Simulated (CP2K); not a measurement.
# CH6AlNO (SMILES [CH3][Al]([NH2])[OH]) at GFN1-xTB

What is the energy change on altering one bond length of CH6AlNO at GFN1-xTB? 

The results are computed with CP2K 2026.2.

3 further runs of the same task are left out: 2 that didn't finish, 1 set aside as unsound or not needed. Runs told in other sessions of the task aren't counted.

## 1. Starting point

CH6AlNO: 10 atoms, total charge 0, spin state singlet. SMILES: `[CH3][Al]([NH2])[OH]`. Geometry: relaxed at PBE0-D4/def2-TZVP. This is one conformer, not always the lowest.

Bond lengths: C1–Al2 1.941 Å, Al2–N3 1.771 Å, Al2–O4 1.701 Å, C1–H5 1.094 Å, C1–H6 1.094 Å, C1–H7 1.093 Å, N3–H8 1.007 Å, N3–H9 1.006 Å, O4–H10 0.955 Å. Some angles: C1–Al2–N3 121.8°, C1–Al2–O4 118.1°, N3–Al2–O4 120.1°, Al2–C1–H5 111.0°, Al2–C1–H6 110.9°, Al2–C1–H7 112.4°, Al2–N3–H8 123.8°, Al2–N3–H9 126.3°, Al2–O4–H10 124.7°, H5–C1–H6 106.7°.

## 2. A single-point energy at GFN1-xTB

calc.inp

```
&FORCE_EVAL
   METHOD QS
   &DFT
      ! Quickstep
      &QS
         METHOD XTB
         EPS_DEFAULT 1.0E-10
         &XTB
            GFN_TYPE 1
            CHECK_ATOMIC_CHARGES F
         &END XTB
      &END QS
      ! no periodic images
      &POISSON
         PERIODIC NONE
         POISSON_SOLVER ANALYTIC
      &END POISSON
      ! SCF settings
      &SCF
         SCF_GUESS ATOMIC
         EPS_SCF 1.0E-07
         MAX_SCF 80
         &DIAGONALIZATION
            ALGORITHM STANDARD
         &END DIAGONALIZATION
         &MIXING
            METHOD BROYDEN_MIXING
            ALPHA 0.4
            NBUFFER 8
         &END MIXING
      &END SCF
      ! extra output
      &PRINT
         &MOMENTS
            PERIODIC F
            REFERENCE COM
            MAX_MOMENT 1
         &END MOMENTS
         &MO ON
            ENERGIES T
            OCCUPATION_NUMBERS T
            NDIGITS 6
            &EACH
               QS_SCF 0
            &END EACH
            ADD_LAST NUMERIC
         &END MO
         &HIRSHFELD OFF
         &END HIRSHFELD
      &END PRINT
   &END DFT
   ! structure
   &SUBSYS
      ! vacuum box
      &CELL
         ABC 20.6 20.2 18.4
         PERIODIC NONE
      &END CELL
      &COORD
         C      8.820250    11.227100     9.072250
         Al    10.436650    10.155900     8.998250
         N     10.574050     8.614300     9.858950
         O     11.742350    10.739200     8.077750
         H      8.448750    11.444600     8.066850
         H      9.011850    12.191300     9.552050
         H      8.018550    10.733300     9.626850
         H      9.836750     8.216900    10.417950
         H     11.377850     8.008700     9.871650
         H     12.581450    10.294400     7.982050
      &END COORD
   &END SUBSYS
&END FORCE_EVAL

&GLOBAL
   PROJECT_NAME calc
   RUN_TYPE ENERGY
   PRINT_LEVEL MEDIUM
&END GLOBAL
```

The run is started by

```bash
OMP_NUM_THREADS=1 cp2k.psmp -i calc.inp > calc.out 2>&1
```

The log of the run, shortened:

```text
CP2K| version string:                                       CP2K version 2026.2
[...]
 GLOBAL| Method name                                                        CP2K
[...]
 GLOBAL| Run type                                                         ENERGY
[...]
                             - Atoms:                                         10
[...]
                             - Spherical basis functions:                     33
[...]
 Number of electrons:                                                         24
[...]
     1 NoMix/Diag. 0.40E+00    0.0     0.91260609       -14.4381662423 -1.44E+01
[...]
    75 Broy./Diag. 0.40E+00    0.0     0.00000004       -14.6035540128 -4.66E-08
  *** SCF run converged in    75 steps ***
[...]
 TB_DIPOLE| Moment [Debye]         -0.20934947      -1.14419236       0.78910979
 TB_DIPOLE| Derivative [a.u.]       0.00000000       0.00000000       0.00000000
[...]
 ENERGY| Total FORCE_EVAL ( QS ) energy [hartree]            -14.603554012831271
[...]
```

Wall time 0.42 s (1 thread of Arm Neoverse V1, shared host).

## 3. The distorted shape, same level

molecule.inp

```
&global
 project molecule
 run_type ENERGY
 print_level MEDIUM
&end global
&force_eval
 method Quickstep
 &dft
  &qs
   method XTB
   eps_default 1.0E-10
   &xtb
    gfn_type 1
    check_atomic_charges F
   &end xtb
  &end qs
  ! no periodic images
  &poisson
   periodic NONE
   poisson_solver ANALYTIC
  &end poisson
  ! SCF settings
  &scf
   scf_guess ATOMIC
   eps_scf 1.0E-07
   max_scf 40
   &ot
    minimizer CG
    preconditioner FULL_SINGLE_INVERSE
   &end ot
   &outer_scf
    eps_scf 1.0E-07
    max_scf 10
   &end outer_scf
  &end scf
  &print
   &moments
    periodic F
    reference COM
    max_moment 1
   &end moments
   &mo_cubes
    nlumo 3
    nhomo -1
    write_cube F
   &end mo_cubes
   &hirshfeld OFF
   &end hirshfeld
  &end print
 &end dft
 &subsys
  ! vacuum box
  &cell
   abc 20.6 20.2 19.2
   periodic NONE
  &end cell
  &coord
   C      8.820250    11.227100     9.831994
   Al    10.436650    10.155900     9.757994
   N     10.574050     8.614300    10.618694
   O     11.742350    10.739200     8.837494
   H      8.151561    11.618593     8.022306
   H      9.011850    12.191300    10.311794
   H      8.018550    10.733300    10.386594
   H      9.836750     8.216900    11.177694
   H     11.377850     8.008700    10.631394
   H     12.581450    10.294400     8.741794
  &end coord
 &end subsys
&end force_eval
```

The run is started by

```bash
OMP_NUM_THREADS=1 cp2k.psmp molecule.inp > molecule.out
```

The log of the run, shortened:

```text
CP2K| version string:                                       CP2K version 2026.2
[...]
 GLOBAL| Method name                                                        CP2K
[...]
 GLOBAL| Run type                                                         ENERGY
[...]
                             - Atoms:                                         10
[...]
                             - Spherical basis functions:                     33
[...]
 Number of electrons:                                                         24
[...]
     1 OT CG       0.80E-01    0.0     0.11142201       -14.3285336960 -1.43E+01
[...]
    19 OT CG       0.97E-01    0.0     0.00000008       -14.4890717423 -2.58E-13
  *** SCF run converged in    19 steps ***
[...]
 TB_DIPOLE| Moment [Debye]         -0.21151642      -1.19568958       1.15750630
 TB_DIPOLE| Derivative [a.u.]       0.00000000       0.00000000       0.00000000
[...]
 ENERGY| Total FORCE_EVAL ( QS ) energy [hartree]            -14.489071742336401
[...]
```

Run time: 0.54 s. Hardware: 1 thread of Arm Neoverse V1, shared host.

## 4. What came out

At GFN1-xTB:

```
                                                         quantity         value
                                        first shape: total energy  -14.60355 Eh
           first shape: dipole moment (from atomic charges alone)        1.41 D
                                         first shape: HOMO energy     -10.51 eV
                                   first shape: dispersion energy  -6.32 kJ/mol
                                    distorted shape: total energy  -14.48907 Eh
       distorted shape: dipole moment (from atomic charges alone)        1.68 D
                                     distorted shape: HOMO energy     -10.59 eV
                               distorted shape: dispersion energy  -6.92 kJ/mol
energy change with the C1–H5 bond stretched from 1.094 to 1.969 Å      3.115 eV
```

In words: With the C1–H5 bond stretched from 1.094 to 1.969 Å the energy rises by 3.12 eV (72 kcal/mol). The first shape isn't relaxed at this level, so the change isn't measured from a minimum. A restricted reference can't describe the breaking bond well at this length. The dipole (first shape) comes from point charges on the atoms alone, without atomic dipoles, so it is partial. The dipole (distorted shape) comes from point charges on the atoms alone, without atomic dipoles, so it is partial.
